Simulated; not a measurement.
# Ag2P: a trial structure relaxed, part 4 of 4

Where does Ag2P go from the start given, CaC2 type (I4/mmm, No. 139)?

DFT PBE, scalar-relativistic, plane waves, PAW. The steps go on from the part before.

### 5 Changed: accuracy high

File input.yaml:

```yaml
crystal:
  lattice:
    - [-1.7349982331, 1.7349982331, 4.2872464681]
    - [1.7349982331, -1.7349982331, 4.2872464681]
    - [1.7349982331, 1.7349982331, -4.2872464681]
  atoms:
    - { symbol: Ag, position: [0.6622251997, 0.6622251997, 0.0] }
    - { symbol: Ag, position: [0.3377748003, 0.3377748003, 0.0] }
    - { symbol: P, position: [0.0, 0.0, 0.0] }
basis:
  ecutwfc: 420
kpoints:
  mp_grid: { grid: [18, 18, 18] }
hamiltonian:
  xc: pbe
scf:
  occupations: { method: gaussian, width: 0.1 }
output:
  forces: true
  eigenvalues: true
  stress: true
accuracy: high
```

Launch:

```bash
$ dft run input.yaml --threads 1 --pin off --max-ram 2560MiB --backend cpu --events-out ev --progress --plain --runs-dir out
```

The program printed, shortened:

```text
Warning: RAYON_NUM_THREADS=1 ignored (pool sized by the plan → 1); use --threads N
[...]
Pseudopotentials: kind: paw
Pseudopotential: Ag, paw, valence charge 19, recommended cutoff 420 eV (normal), Ag.paw
Pseudopotential: P, paw, valence charge 5, recommended cutoff 420 eV (normal), P.paw
Functional definition: PBE
[...]
Crystal: 3 atoms, lattice volume = 51.622 Å³
[...]
Fermi energy:    14.404514 eV
[...]
--- Forces (eV/Å), atoms counted from 1 ---
  atom   1  Ag     0.00000000     0.00000000    -0.00040975
  atom   2  Ag    -0.00000000     0.00000000     0.00040975
  atom   3  P      0.00000000     0.00000000     0.00000000
[...]
--- Stress (GPa, compression-positive) ---
        0.016342       0.000000       0.000000
        0.000000       0.016342      -0.000000
        0.000000      -0.000000       0.012629
  P = ⅓ Tr σ = 0.0151 GPa (0.151 kbar)
--- Band table (eV; the first three rows and the last of 480) ---
[... band rows left out ...]
[...]
```

It took 43 s on 1 thread of Intel Xeon Platinum 8259CL at 2.50GHz (Skylake/Cascade Lake), shared host; peak memory 0.74 GiB.

| run | ending | energy change | pressure (GPa) | gap (eV) | force (eV/Å) | cycles | time |
| --- | --- | --- | --- | --- | --- | --- | --- |
| step 4 | converged | 0 | 0.0 | 0.00 | 0.00 | - | 6.2 min |
| variant | converged | 0.0 meV/atom | 0.0 | 0.00 | 0.00 | 9 | 43 s |

The changed input (accuracy level) leaves the energy the same to the digits printed.

### 6 Results

What follows sums up all 4 parts. Changes of volume or cell count from the first structure of part 1.

Formation energies count from the elements, computed with the same settings in runs not shown here.

| quantity | value |
| --- | --- |
| cell (conventional) | a = 3.470 Å, b = 3.470 Å, c = 8.574 Å, α = 90.00°, β = 90.00°, γ = 90.00° |
| space group | I4/mmm (No. 139) |
| volume | 17.21 Å³/atom |
| gap on the mesh | none (metal) |
| formation energy from the elements | +0.278 eV/atom |

**Reading.** The space group stayed I4/mmm, and from the first guess the volume went from 19.77 to 17.21 Å³/atom. The formation energy of +0.28 eV/atom is positive, so the elements lie lower than this structure; another structure of the compound can lie lower. Where forces pass 15 eV/Å atoms stand far too close, the PAW spheres overlap strongly and those numbers are rough.
